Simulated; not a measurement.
# Ru(0001): molecular dynamics, part 3 of 3

Aim: see how the atoms of the slab or sheet move when hot. The start is relaxed first. Runs: 90 steps of 4.5 fs at constant energy, with velocities drawn for 600 K; 140 steps of 4.5 fs at constant energy, with velocities drawn for 450 K. The slab cell is 2×2, 4 layers thick.

DFT r2SCAN, plane waves, PAW, scalar-relativistic, no spin polarisation. Earlier steps stand in the parts before.

## Step 11: Frames from the trajectory

Extended XYZ, with forces in eV/Å:

```xyz
16
Lattice="5.400 0.000 0.000 2.700 4.677 0.000 0.000 0.000 19.415" Properties=species:S:1:pos:R:3:forces:R:3 pbc="T T T" time_fs=103.5 T=453 dE=-0.0048
Ru    0.000    1.559    1.000   -0.155    0.222   -0.703
Ru    2.700    1.559    1.000    0.037   -0.413   -0.473
Ru    1.350    3.897    1.000    0.018   -0.019   -0.700
Ru    4.050    3.897    1.000    0.451    0.172   -0.640
Ru    0.047    0.015    2.924   -0.249   -0.415    1.283
Ru    2.810   -0.044    3.058   -1.313    0.211   -1.115
Ru    1.376    2.318    2.968   -0.159    0.056    0.509
Ru    4.016    2.365    2.995    0.698   -0.227    0.256
Ru   -0.078    1.506    5.126    1.034    0.099   -0.005
Ru    2.690    1.472    5.109    0.099    0.683    0.461
Ru    1.323    3.777    5.132    0.416    1.381   -0.060
Ru    3.998    3.955    5.175    0.493   -1.122   -0.901
Ru    0.016   -0.036    7.146   -0.371   -0.268    0.435
Ru    2.725   -0.044    7.173    0.231   -0.094   -0.309
Ru    1.462    2.363    7.097   -0.711   -0.566    1.444
Ru    4.086    2.335    7.122   -0.520    0.299    0.519
16
Lattice="5.400 0.000 0.000 2.700 4.677 0.000 0.000 0.000 19.415" Properties=species:S:1:pos:R:3:forces:R:3 pbc="T T T" time_fs=211.5 T=442 dE=0.0121
Ru    0.000    1.559    1.000    0.047    0.067    0.166
Ru    2.700    1.559    1.000   -0.016    0.059    0.082
Ru    1.350    3.897    1.000   -0.213   -0.341    0.753
Ru    4.050    3.897    1.000    0.191   -0.152    0.693
Ru   -0.043   -0.012    3.146    0.717   -0.311   -1.042
Ru    2.676    0.043    3.011    0.290   -1.117    0.436
Ru    1.333    2.242    3.037    0.137    0.995   -0.118
Ru    4.067    2.230    3.070   -0.180    1.020   -0.478
Ru    0.061    1.562    5.286    0.485   -0.600   -0.413
Ru    2.773    1.605    5.257   -0.462   -0.894   -0.154
Ru    1.456    3.917    5.306   -0.409   -0.375   -0.632
Ru    4.221    3.759    5.229   -1.491    1.926   -0.219
Ru   -0.063    0.067    7.345    0.508   -0.566   -0.198
Ru    2.761    0.092    7.280   -0.166   -0.714    0.271
Ru    1.435    2.291    7.296    0.015    0.282   -0.077
Ru    4.008    2.236    7.281    0.546    0.723    0.931
16
Lattice="5.400 0.000 0.000 2.700 4.677 0.000 0.000 0.000 19.415" Properties=species:S:1:pos:R:3:forces:R:3 pbc="T T T" time_fs=315.0 T=425 dE=0.0380
Ru    0.000    1.559    1.000    0.083    0.096    0.701
Ru    2.700    1.559    1.000    0.300    0.044    0.919
Ru    1.350    3.897    1.000    0.146    0.301    0.249
Ru    4.050    3.897    1.000    0.012    0.268    0.228
Ru    0.058    0.015    2.992   -0.086    0.189    0.909
Ru    2.753   -0.027    3.114   -0.308    0.730   -0.588
Ru    1.412    2.433    3.071   -0.257   -1.017    0.200
Ru    4.098    2.417    3.095   -0.182   -0.735   -0.438
Ru    0.034    1.593    5.329    0.298   -0.525   -0.334
Ru    2.778    1.550    5.342   -0.992    0.281   -0.700
Ru    1.349    3.948    5.267    0.516   -0.289    0.805
Ru    3.961    3.933    5.314    1.421   -0.216   -0.346
Ru    0.137   -0.093    7.385   -0.627    0.634   -0.118
Ru    2.745   -0.059    7.381   -0.370   -0.316   -0.607
Ru    1.368    2.390    7.438    0.108   -0.303   -1.325
Ru    4.152    2.327    7.340   -0.061    0.858    0.444
16
Lattice="5.400 0.000 0.000 2.700 4.677 0.000 0.000 0.000 19.415" Properties=species:S:1:pos:R:3:forces:R:3 pbc="T T T" time_fs=418.5 T=566 dE=-0.1811
Ru    0.000    1.559    1.000   -0.031   -0.045   -0.192
Ru    2.700    1.559    1.000   -0.057   -0.003   -0.201
Ru    1.350    3.897    1.000    0.143   -0.111   -0.366
Ru    4.050    3.897    1.000    0.047    0.065    0.145
Ru   -0.022    0.008    3.016    0.682   -0.098   -0.038
Ru    2.761    0.009    3.020   -0.827    0.030    0.013
Ru    1.326    2.346    3.006    0.373   -0.252    0.215
Ru    4.030    2.328    3.015    0.305    0.286    0.021
Ru   -0.012    1.530    5.192    0.650    0.693    0.136
Ru    2.751    1.558    5.185    0.016    0.050    0.405
Ru    1.442    3.835    5.146   -0.564    0.621    0.836
Ru    4.217    3.923    5.188   -1.452   -0.556    0.031
Ru    0.022    0.045    7.168    0.309   -0.398    0.745
Ru    2.697    0.020    7.236    0.483   -0.260   -0.014
Ru    1.369    2.384    7.227   -0.285   -0.219   -0.048
Ru    4.074    2.370    7.320    0.206    0.198   -1.689
16
Lattice="5.400 0.000 0.000 2.700 4.677 0.000 0.000 0.000 19.415" Properties=species:S:1:pos:R:3:forces:R:3 pbc="T T T" time_fs=526.5 T=341 dE=0.1690
Ru    0.000    1.559    1.000    0.138    0.132   -0.703
Ru    2.700    1.559    1.000    0.207    0.250   -0.562
Ru    1.350    3.897    1.000   -0.315   -0.237   -0.155
Ru    4.050    3.897    1.000   -0.226   -0.377   -0.144
Ru   -0.054    0.023    3.061    0.640   -1.032   -1.206
Ru    2.640    0.007    2.943    1.078   -0.709    0.834
Ru    1.388    2.320    3.001   -0.670    0.865   -0.628
Ru    4.148    2.251    3.042   -1.325    1.384   -0.480
Ru    0.083    1.574    5.082   -1.165    0.299    1.686
Ru    2.606    1.567    5.056    1.518    0.094    1.457
Ru    1.357    4.008    5.209    0.086   -1.475   -0.971
Ru    3.974    3.879    5.134    0.898    0.284    0.233
Ru    0.015    0.052    7.221    0.217   -0.011   -0.305
Ru    2.721    0.055    7.118   -0.322    0.051    0.850
Ru    1.436    2.254    7.137   -0.199    0.838    0.548
Ru    4.079    2.305    7.163   -0.560   -0.357   -0.455
16
Lattice="5.400 0.000 0.000 2.700 4.677 0.000 0.000 0.000 19.415" Properties=species:S:1:pos:R:3:forces:R:3 pbc="T T T" time_fs=630.0 T=363 dE=0.1354
Ru    0.000    1.559    1.000   -0.445    0.168    0.376
Ru    2.700    1.559    1.000   -0.025   -0.216   -0.242
Ru    1.350    3.897    1.000    0.278    0.276    0.857
Ru    4.050    3.897    1.000    0.351    0.299   -0.145
Ru    0.121    0.080    3.041   -1.944   -1.130    0.110
Ru    2.746    0.066    3.118   -0.103   -0.703   -0.996
Ru    1.330    2.263    3.091    0.475    1.600   -0.503
Ru    3.934    2.422    2.967    1.527   -0.864    1.300
Ru    0.013    1.558    5.250   -0.613    0.113    0.289
Ru    2.745    1.520    5.277   -0.239    0.263    0.134
Ru    1.366    3.768    5.255   -0.192    1.567   -0.553
Ru    4.051    3.943    5.262    0.350   -1.081    0.223
Ru    0.045   -0.049    7.280   -0.461    0.207    0.405
Ru    2.611    0.020    7.356    0.026   -0.439   -0.984
Ru    1.335    2.350    7.309    0.439   -0.183    0.401
Ru    3.940    2.399    7.335    0.577    0.123   -0.669
```

On run 2: The temperature starts at 450 K and averages 433 K in the second half, where it ranges from 241 to 579 K. The total energy strays from its start by at most 0.18 meV/atom, 0.4 % of the mean kinetic energy, so a step of 4.5 fs is short enough over this time. No atom gets farther than 0.33 Å from its start, with the drift of the whole removed, against a typical distance of 2.5 Å between sites at the start.

## Step 12: What came out

This closing draws on all 3 parts.

| quantity | value |
| --- | --- |
| relaxation of the start | 2 moves, 0.492 eV lower |
| run 1: length | 90 steps of 4.5 fs |
| run 1: temperature, first and last step | 600 and 248 K |
| run 1: temperature, second half | mean 314 K, from 208 to 451 K |
| run 1: potential energy, second half | +28 meV/atom from this run's first step |
| run 1: largest change of the total energy | 0.30 meV/atom |
| run 1: mean square displacement, second half | Ru 0.014 Å² |
| run 2: length | 140 steps of 4.5 fs |
| run 2: temperature, first and last step | 450 and 363 K |
| run 2: temperature, second half | mean 433 K, from 241 to 579 K |
| run 2: potential energy, second half | +2 meV/atom from this run's first step |
| run 2: largest change of the total energy | 0.18 meV/atom |
| run 2: mean square displacement, second half | Ru 0.025 Å² |

What this shows: Mean temperatures of the second halves: 314 K, 433 K. In the last run: no atom gets farther than 0.33 Å from its start, with the drift of the whole removed, against a typical distance of 2.5 Å between sites at the start. Averages from a run of 630 fs with 16 atoms are rough. Accuracy level and mesh were kept low to afford the steps.

Wall-clock times with 16 atoms in the input: r2SCAN relaxation, 29 s; r2SCAN dynamics run (2 runs), 17 to 27 min each. They ran on 4 threads of Arm Neoverse V2. Launch command: `dft run input.yaml --threads 4 --pin off --max-ram 10240MiB --backend cpu --events-out ev --progress --plain --runs-dir out`. This isn't a like-for-like benchmark. The hosts were shared, so the times are rough. The program was a development build.
